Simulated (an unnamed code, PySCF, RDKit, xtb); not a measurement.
# CH3ClS2W: ranking a sample of isomers

A sample of isomers of CH3ClS2W is drawn. Aim: find which of them has the lowest free energy at 298.15 K, then its properties. The sample is small against all isomers, and the most stable one of this formula need not be in it. One structure proposed beforehand is put among the starts (marked given), to see whether the search confirms or beats it.

The funnel: GFN2-xTB relaxations, single points with a density functional, relaxations at PBE0-D4/def2-SVP, harmonic vibrations (at GFN2-xTB), and a last energy at a higher level. All values are calculated.

1 further run of the same task is left out (set aside as unsound or not needed).

## 1. Possible bonding patterns

Isomers were drawn by moving bonds and hydrogen atoms under normal valences; this is a sample, not all of them. O–O, O–halogen and N–halogen bonds and N–N–N chains are not drawn. That gives 1 candidate.

```
label                    SMILES     spin
 c173  [CH3][W](=[S])(=[S])[Cl]  singlet
```

Candidates are built by distance geometry, with a force field where one applies, in up to four conformers (letters a to d). 6 more come from a given structure, shaken or with two atoms exchanged.

## 2. Cheap relaxation of all starts

All 10 starts are relaxed the same way. One of them, c685 (given structure shaken), in full:

The input, start.xyz:

```xyz
8
c685
C     -0.866488    -0.306229     0.293660
Cl     1.813591     2.589526    -0.378167
S      2.321670    -0.557385     0.492103
S      0.237337    -1.026356    -2.468431
W      0.647064     0.011629    -0.328535
H     -0.568075     0.180709     1.046630
H     -1.182025    -1.571684     0.461570
H     -1.858754     0.628779     0.386043
```

Started as:

```console
$ xtb start.xyz --gfn 2 --opt
```

Log (excerpt; [...] marks lines left out):

```text
* xtb version 6.7.1
[...]
          :  # basis functions                  47          :
[...]
          :  # electrons                        32          :
[...]
          :  Hamiltonian                  GFN2-xTB          :
[...]
          :  net charge                          0          :
          :  unpaired electrons                  0          :
[...]
   *** convergence criteria satisfied after 29 iterations ***
[...]
   *** GEOMETRY OPTIMIZATION CONVERGED AFTER 20 ITERATIONS ***
[...]
   *** convergence criteria satisfied after 4 iterations ***
[...]
         ::                     SUMMARY                     ::
         :::::::::::::::::::::::::::::::::::::::::::::::::::::
         :: total energy             -17.278982741666 Eh    ::
         :: gradient norm              0.000711238765 Eh/a0 ::
         :: HOMO-LUMO gap              1.541287216479 eV    ::
         ::.................................................::
         :: SCC energy               -17.374390829190 Eh    ::
         :: -> isotropic ES            0.004996518712 Eh    ::
         :: -> anisotropic ES         -0.002123209017 Eh    ::
         :: -> anisotropic XC          0.002255232305 Eh    ::
         :: -> dispersion             -0.008584420003 Eh    ::
         :: repulsion energy           0.095408087524 Eh    ::
         :: add. restraining           0.000000000000 Eh    ::
         :: total charge              -0.000000000000 e     ::
         :::::::::::::::::::::::::::::::::::::::::::::::::::::
[...]
        16        2.0000           -0.3932371             -10.7005 (HOMO)
        17                         -0.3365958              -9.1592 (LUMO)
[...]
     #   Z          covCN         q      C6AA      α(0)
     1   6 C        3.692    -0.177    24.167     7.034
     2  17 Cl       0.866    -0.087   101.817    15.437
     3  16 S        0.949    -0.213   148.133    20.586
     4  16 S        0.949    -0.214   148.162    20.588
     5  74 W        3.684     0.420   477.078    48.174
     6   1 H        0.923     0.086     1.923     2.169
     7   1 H        0.923     0.100     1.783     2.088
     8   1 H        0.923     0.085     1.925     2.170
[...]
     #   Z sym  total        # sym  WBO       # sym  WBO       # sym  WBO
 ---------------------------------------------------------------------------
     1   6 C    3.957 --     5 W    1.094     7 H    0.906     6 H    0.903
                             8 H    0.903
     2  17 Cl   1.611 --     5 W    1.357     4 S    0.100
     3  16 S    2.660 --     5 W    2.328     4 S    0.163
     4  16 S    2.660 --     5 W    2.327     3 S    0.163     2 Cl   0.100
     5  74 W    7.326 --     3 S    2.328     4 S    2.327     2 Cl   1.357
                             1 C    1.094
     6   1 H    0.993 --     1 C    0.903
     7   1 H    0.990 --     1 C    0.906
     8   1 H    0.993 --     1 C    0.903
 ---------------------------------------------------------------------------
[...]
molecular dipole:
                 x           y           z       tot (Debye)
 q only:       -0.962       0.431       0.674
   full:       -0.923       1.793       0.809       5.522
molecular quadrupole (traceless):
[...]
          | TOTAL ENERGY              -17.278982741666 Eh   |
          | GRADIENT NORM               0.000711238765 Eh/α |
          | HOMO-LUMO GAP               1.541287216479 eV   |
           -------------------------------------------------
[...]
```

## 3. The minima found

10 of the 10 relaxations converged; 6 ended on a minimum already found. 4 distinct structures remain:

```
label    start               SMILES after     spin  energy (kcal/mol)
c173b    drawn   [CH3][W](=[S])(=[S])[Cl]  singlet                0.0
 c003  altered  [CH2][WH]1([Cl])[S][S]1 ‡  singlet               14.8
 c320  altered  [C][W]([SH])([SH2])[Cl] ‡  triplet              152.8
 c579  altered   [SH3][W]1([Cl])[C][S]1 ‡  singlet              155.5
```

‡ marks the bonded skeleton alone, with all bonds drawn single: no Lewis structure was assigned that passes a check against the bond lengths.

GFN2-xTB has no spin polarisation, so it can't rank spin states and is rough for open shells.

## 4. Screening with a density functional

A choice of the minima (the low ones first, few conformers of a pattern, up to a cap) and the lowest that fell apart get a single point at r2SCAN-D4/def2-SVP on the tight-binding geometry. The lowest singlets are also tried as triplets at the same geometry (label ending in t). The first, c173b:

The input, input.yaml:

```yaml
crystal:
  periodic: [false, false, false]
  atoms:
    - {symbol: C, position_ang: [-0.834199, -0.860283, 1.249099]}
    - {symbol: Cl, position_ang: [1.690070, 1.542434, 0.389186]}
    - {symbol: S, position_ang: [-1.942007, 2.049397, -0.050813]}
    - {symbol: S, position_ang: [-0.358972, -0.329179, -2.048168]}
    - {symbol: W, position_ang: [-0.229722, 0.706523, -0.136600]}
    - {symbol: H, position_ang: [-0.903375, -0.475551, 2.280172]}
    - {symbol: H, position_ang: [-0.111565, -1.694459, 1.251151]}
    - {symbol: H, position_ang: [-1.817196, -1.290549, 1.002665]}
basis:
  gaussian:
    orbitals: def2-SVP
hamiltonian:
  xc: {name: r2SCAN}
  dispersion: d4
scf:
  lower_state_search: off
output: {orbitals: {seedname: orbitals}}
```

Started as:

```console
$ dft run input.yaml --threads 2 --pin off --max-ram 5220MiB --events-out events.jsonl --progress --plain --runs-dir runs
```

Log (excerpt; [...] marks lines left out):

```text
Warning: RAYON_NUM_THREADS=2 ignored (pool sized by the plan → 2); use --threads N
Functional definition: r2SCAN
  name "r2SCAN"
[...]
1244 factors; their error is unknown
[...]
mean field -37096.18446793 eV, -1363.2596344993 hartree, gradient 3.9e-6 eV, S^2 0.000000; 0 other end points of the search recorded, 0 dependent functions left out
reference -37096.18448668 eV, -1363.2596351884 hartree; 36, 36 occupied and 79, 79 virtual orbitals, 1244 factors
Total energy: -37096.25575217 eV, -1363.2622541469 hartree
Checks for a lower state left out: stability, starts, cluster_reference, orbital_swaps, neighbouring_geometries, increment
```

Wall time 1.6 s (2 threads of Intel Xeon 6975P-C (Granite Rapids), shared host).

Relative energies in kcal/mol, each column from its lowest structure that stays in one piece:

```
 label                     SMILES     spin  GFN2-xTB  r2SCAN-D4/def2-SVP
 c173b   [CH3][W](=[S])(=[S])[Cl]  singlet       0.0                 0.0
c173bt   [CH3][W](=[S])(=[S])[Cl]  triplet         –                50.6
  c003  [CH2][WH]1([Cl])[S][S]1 ‡  singlet      14.8                75.2
 c003t  [CH2][WH]1([Cl])[S][S]1 ‡  triplet         –               101.3
  c320  [C][W]([SH])([SH2])[Cl] ‡  triplet     152.8               146.2
  c579   [SH3][W]1([Cl])[C][S]1 ‡  singlet     155.5               219.7
 c579t   [SH3][W]1([Cl])[C][S]1 ‡  triplet         –               224.2
```

‡ marks the bonded skeleton alone, with all bonds drawn single: no Lewis structure was assigned that passes a check against the bond lengths.

## 5. Third filter: density-functional geometries

3 candidates are relaxed at PBE0-D4/def2-SVP (chosen among the lowest in one piece, with other spins of them). The first, c173b:

The input, input.yaml:

```yaml
crystal:
  periodic: [false, false, false]
  atoms:
    - symbol: C
      position_ang: [-0.834199, -0.860283, 1.249099]
    - symbol: Cl
      position_ang: [1.690070, 1.542434, 0.389186]
    - symbol: S
      position_ang: [-1.942007, 2.049397, -0.050813]
    - symbol: S
      position_ang: [-0.358972, -0.329179, -2.048168]
    - symbol: W
      position_ang: [-0.229722, 0.706523, -0.136600]
    - symbol: H
      position_ang: [-0.903375, -0.475551, 2.280172]
    - symbol: H
      position_ang: [-0.111565, -1.694459, 1.251151]
    - symbol: H
      position_ang: [-1.817196, -1.290549, 1.002665]
basis:
  gaussian: {orbitals: def2-SVP}
hamiltonian: {xc: pbe0, dispersion: d4}
scf: {lower_state_search: "off"}
relax: {f_tol: 0.006}
```

Started as:

```console
$ dft run input.yaml --threads 2 --pin off --max-ram 5220MiB --events-out events.jsonl --progress --plain --runs-dir runs
```

Log (excerpt; [...] marks lines left out):

```text
Warning: RAYON_NUM_THREADS=2 ignored (pool sized by the plan → 2); use --threads N
[...]
Functional definition: PBE0
  name "PBE0"
[...]
1189 factors; integrals over basis functions are off by at most 3.3e-4 eV
[...]
mean field -37084.26734619 eV, -1362.8216883534 hartree, gradient 4.9e-6 eV, S^2 0.000000; 0 other end points of the search recorded, 0 dependent functions left out
[...]
reference -37084.26739057 eV, -1362.8216899843 hartree; 36, 36 occupied and 79, 79 virtual orbitals, 1189 factors
relax step   1: F+E_penalty+E_count = -37084.53641425 eV  Δ(F+E_penalty+E_count) = +0.000e0 eV  max|allowed force component| = 4.488e0 eV/Å  Δτ_max = 0.0000 Å  (18 SCF iters, accepted)
[...]
relax step   5: F+E_penalty+E_count = -37084.87188176 eV  Δ(F+E_penalty+E_count) = -1.216e-4 eV  max|allowed force component| = 1.280e-2 eV/Å  Δτ_max = 0.0048 Å  (26 SCF iters, accepted)
[...]
Total energy: -37084.87193516 eV, -1362.8439065882 hartree
Atom 0 at    -0.851829    -0.853959     1.227918 Å, force     0.004627     0.002337     0.001118 eV/Å
Atom 1 at     1.707803     1.522233     0.419546 Å, force    -0.002147    -0.001118    -0.000324 eV/Å
Atom 2 at    -1.911213     2.025989    -0.018625 Å, force     0.000419     0.000348    -0.000057 eV/Å
Atom 3 at    -0.346442    -0.334878    -2.004051 Å, force     0.000224     0.000216    -0.000200 eV/Å
Atom 4 at    -0.311296     0.640113    -0.122735 Å, force     0.001113     0.000469     0.000406 eV/Å
Atom 5 at    -0.892039    -0.402410     2.234849 Å, force    -0.001374    -0.000321    -0.001089 eV/Å
Atom 6 at    -0.074657    -1.637771     1.195784 Å, force    -0.001436     0.000008    -0.000732 eV/Å
Atom 7 at    -1.827294    -1.310985     1.004007 Å, force    -0.001425    -0.001937     0.000878 eV/Å
Dipole moment:     0.040886    -0.290765     0.378008 e Å
Checks for a lower state left out: stability, starts, cluster_reference, orbital_swaps, neighbouring_geometries, increment
```

Run time: 12 s. Hardware: 2 threads of Intel Xeon 6975P-C (Granite Rapids), shared host.

Energy change by step (eV): 0.0000, -0.2441, -0.3335, -0.3353, -0.3355, -0.3355.

After the run. Bond lengths: C1–W5 2.085 Å, Cl2–W5 2.269 Å, S3–W5 2.119 Å, S4–W5 2.119 Å, C1–H6 1.104 Å, C1–H7 1.104 Å, C1–H8 1.100 Å. Some angles: C1–W5–Cl2 110.8°, C1–W5–S3 103.9°, C1–W5–S4 103.9°, Cl2–W5–S3 113.9°, Cl2–W5–S4 113.9°, S3–W5–S4 109.4°, W5–C1–H6 107.9°, W5–C1–H7 107.9°, W5–C1–H8 113.3°, H6–C1–H7 110.0°.

## 6. After refinement

```
 label     spin  r2SCAN-D4/def2-SVP (kcal/mol)  PBE0-D4/def2-SVP, relaxed (kcal/mol)  time
 c173b  singlet                            0.0                                   0.0  12 s
c173bt  triplet                           50.6                                  47.7  78 s
  c003  singlet                           75.2                                  61.5  36 s
```

c173b: Bond lengths: C1–W5 2.085 Å, Cl2–W5 2.269 Å, S3–W5 2.119 Å, S4–W5 2.119 Å, C1–H6 1.104 Å, C1–H7 1.104 Å, C1–H8 1.100 Å. Some angles: C1–W5–Cl2 110.8°, C1–W5–S3 103.9°, C1–W5–S4 103.9°, Cl2–W5–S3 113.9°, Cl2–W5–S4 113.9°, S3–W5–S4 109.4°, W5–C1–H6 107.9°, W5–C1–H7 107.9°, W5–C1–H8 113.3°, H6–C1–H7 110.0°.

c173bt: Bond lengths: C1–W5 2.080 Å, Cl2–W5 2.287 Å, S3–W5 2.190 Å, S4–W5 2.189 Å, C1–H6 1.107 Å, C1–H7 1.107 Å, C1–H8 1.101 Å. Some angles: C1–W5–Cl2 116.2°, C1–W5–S3 107.5°, C1–W5–S4 107.5°, Cl2–W5–S3 117.0°, Cl2–W5–S4 117.1°, S3–W5–S4 87.6°, W5–C1–H6 107.2°, W5–C1–H7 107.2°, W5–C1–H8 115.8°, H6–C1–H7 108.4°.

c003: Bond lengths: S3–S4 2.093 Å, C1–W5 1.867 Å, Cl2–W5 2.257 Å, S3–W5 2.305 Å, S4–W5 2.366 Å, W5–H6 1.684 Å, C1–H7 1.096 Å, C1–H8 1.108 Å. Some angles: S3–S4–W5 61.9°, S4–S3–W5 64.9°, C1–W5–Cl2 112.5°, C1–W5–S3 117.9°, C1–W5–S4 105.0°, Cl2–W5–S3 129.3°, Cl2–W5–S4 118.2°, S3–W5–S4 53.2°, C1–W5–H6 91.5°, Cl2–W5–H6 100.3°.

## 7. Harmonic analysis of the finalists

The lowest few in one piece go on as finalists. In this search the thermal terms come from GFN2-xTB at its own nearest minimum. The first, c173b:

The input, start.xyz:

```xyz
8
c173b
C     -0.851829    -0.853959     1.227918
Cl     1.707803     1.522233     0.419546
S     -1.911213     2.025989    -0.018625
S     -0.346442    -0.334878    -2.004051
W     -0.311296     0.640113    -0.122735
H     -0.892039    -0.402410     2.234849
H     -0.074657    -1.637771     1.195784
H     -1.827294    -1.310985     1.004007
```

Started as:

```console
$ xtb start.xyz --gfn 2 --ohess tight
```

Log (excerpt; [...] marks lines left out):

```text
* xtb version 6.7.1
[...]
          :  # basis functions                  47          :
[...]
          :  # electrons                        32          :
[...]
          :  Hamiltonian                  GFN2-xTB          :
[...]
          :  net charge                          0          :
          :  unpaired electrons                  0          :
[...]
   *** convergence criteria satisfied after 27 iterations ***
[...]
   *** GEOMETRY OPTIMIZATION CONVERGED AFTER 10 ITERATIONS ***
[...]
   *** convergence criteria satisfied after 3 iterations ***
[...]
         ::                     SUMMARY                     ::
         :::::::::::::::::::::::::::::::::::::::::::::::::::::
         :: total energy             -17.278984382672 Eh    ::
         :: gradient norm              0.000351903661 Eh/a0 ::
         :: HOMO-LUMO gap              1.537370851673 eV    ::
         ::.................................................::
         :: SCC energy               -17.374421673842 Eh    ::
         :: -> isotropic ES            0.004981348026 Eh    ::
         :: -> anisotropic ES         -0.002099103843 Eh    ::
         :: -> anisotropic XC          0.002260676778 Eh    ::
         :: -> dispersion             -0.008583601540 Eh    ::
         :: repulsion energy           0.095437291170 Eh    ::
         :: add. restraining           0.000000000000 Eh    ::
         :: total charge               0.000000000000 e     ::
         :::::::::::::::::::::::::::::::::::::::::::::::::::::
[...]
        16        2.0000           -0.3932473             -10.7008 (HOMO)
        17                         -0.3367500              -9.1634 (LUMO)
[...]
     #   Z          covCN         q      C6AA      α(0)
     1   6 C        3.691    -0.177    24.166     7.035
     2  17 Cl       0.866    -0.087   101.804    15.436
     3  16 S        0.948    -0.213   148.159    20.588
     4  16 S        0.948    -0.213   148.159    20.588
     5  74 W        3.684     0.420   477.030    48.171
     6   1 H        0.923     0.085     1.925     2.170
     7   1 H        0.923     0.085     1.925     2.170
     8   1 H        0.923     0.100     1.784     2.089
[...]
          | TOTAL ENERGY              -17.278984382681 Eh   |
          | TOTAL ENTHALPY            -17.231877093797 Eh   |
          | TOTAL FREE ENERGY         -17.276726310468 Eh   |
          | GRADIENT NORM               0.000351889708 Eh/α |
[...]
```

## 8. Zero-point energy and free-energy terms

As xtb prints them, at 298.15 K, with its own treatment of low modes:

```
 label                     SMILES     spin  lowest mode (cm⁻¹)  zero-point (kcal/mol)  G − E (kcal/mol)
 c173b   [CH3][W](=[S])(=[S])[Cl]  singlet                  94                   23.7               1.4
c173bt   [CH3][W](=[S])(=[S])[Cl]  triplet                  13                   23.5               0.3
  c003  [CH2][WH]1([Cl])[S][S]1 ‡  singlet                  71                   20.5              -1.4
```

‡ marks the bonded skeleton alone, with all bonds drawn single: no Lewis structure was assigned that passes a check against the bond lengths.

## 9. Energies at the top level

Single points at CCSD(T)/def2-SVP on the refined geometries decide the order.

c173b, CCSD(T)/def2-SVP:

The input, input.yaml:

```yaml
basis:
  gaussian: {orbitals: def2-SVP}
crystal:
  periodic: [false, false, false]
  atoms:
    - {symbol: C, position_ang: [-0.851829, -0.853959, 1.227918]}
    - {symbol: Cl, position_ang: [1.707803, 1.522233, 0.419546]}
    - {symbol: S, position_ang: [-1.911213, 2.025989, -0.018625]}
    - {symbol: S, position_ang: [-0.346442, -0.334878, -2.004051]}
    - {symbol: W, position_ang: [-0.311296, 0.640113, -0.122735]}
    - {symbol: H, position_ang: [-0.892039, -0.402410, 2.234849]}
    - {symbol: H, position_ang: [-0.074657, -1.637771, 1.195784]}
    - {symbol: H, position_ang: [-1.827294, -1.310985, 1.004007]}
correlation: {method: ccsd_t, frozen_orbitals: {H: 0, S: 5, Cl: 5, C: 1, W: 0}}
```

Started as:

```console
$ dft run input.yaml --threads 2 --pin off --max-ram 5220MiB --events-out events.jsonl --progress --plain --runs-dir runs
```

Log (excerpt; [...] marks lines left out):

```text
Warning: RAYON_NUM_THREADS=2 ignored (pool sized by the plan → 2); use --threads N
Functional definition: HF
  name "HF"
[...]
1096 factors; integrals over basis functions are off by at most 9.5e-4 eV
[...]
mean field -37013.99541546 eV, -1360.2392425310 hartree, gradient 3.2e-6 eV, S^2 0.000000; 1 other end points of the search recorded, 0 dependent functions left out
16 core orbitals not correlated: weight in the atoms' cores, before any rotation towards them, 1.000 or more for the frozen orbitals, at most 0.000 for the correlated occupied ones
reference -37013.99541546 eV, -1360.2392425310 hartree; 20, 20 occupied and 79, 79 virtual orbitals, 1096 factors
second order -25.61133533 eV of doubles, -0.00000000 eV of singles
cycle   1  -23.26423281 eV  change     2.3e0 eV  update   2.9e-1
[...]
cycle  12  -24.98044101 eV  change    1.3e-5 eV  update   2.5e-5
perturbative correction -1.38892589 eV, -0.0510420851 hartree
Total energy: -37040.36478237 eV, -1361.2082988910 hartree
```

Wall time 12 s (2 threads of Intel Xeon 6975P-C (Granite Rapids), shared host); peak memory 0.6 GiB.

## 10. c173b at MP2/def2-TZVPP

input.yaml: that of step 9 with these lines changed.

```diff
@@ -1,3 +1 @@
-basis:
-  gaussian: {orbitals: def2-SVP}
 crystal:
@@ -13,2 +11,8 @@
     - {symbol: H, position_ang: [-1.827294, -1.310985, 1.004007]}
-correlation: {method: ccsd_t, frozen_orbitals: {H: 0, S: 5, Cl: 5, C: 1, W: 0}}
+basis:
+  gaussian:
+    orbitals: def2-TZVPP
+total_charge: 0
+correlation:
+  method: mp2
+  frozen_orbitals: {H: 0, S: 5, Cl: 5, C: 1, W: 0}
```

Started as:

```console
$ dft run input.yaml --threads 2 --pin off --max-ram 5220MiB --events-out events.jsonl --progress --plain --runs-dir runs
```

Log:

```text
Warning: RAYON_NUM_THREADS=2 ignored (pool sized by the plan → 2); use --threads N
[... 2 set-up lines as earlier in the session ...]
  exchange = exact_x
  correlation = 0
1530 factors; integrals over basis functions are off by at most 1.1e-3 eV
mean field evaluation 1: about -37021.3751 eV, gradient 4.9e1 eV
mean field evaluation 2: about -37021.7587 eV, gradient 5.0e1 eV
mean field evaluation 4: about -37027.6088 eV, gradient 6.7e0 eV
mean field evaluation 8: about -37027.7740 eV, gradient 1.1e0 eV
mean field evaluation 16: about -37027.7795 eV, gradient 1.6e-6 eV
mean field -37027.77950073 eV, -1360.7457983214 hartree, gradient 1.8e-6 eV, S^2 0.000000; 1 other end points of the search recorded, 0 dependent functions left out
16 core orbitals not correlated: weight in the atoms' cores, before any rotation towards them, 1.000 or more for the frozen orbitals, at most 0.000 for the correlated occupied ones
reference -37027.77950073 eV, -1360.7457983214 hartree; 20, 20 occupied and 219, 219 virtual orbitals, 1530 factors
second order -33.89261849 eV of doubles, -0.00000000 eV of singles
Total energy: -37061.67211922 eV, -1361.9913290777 hartree
```

Wall time 7.2 s (2 threads of Intel Xeon 6975P-C (Granite Rapids), shared host); peak memory 0.69 GiB.

(Continued in part 2 of 2.)
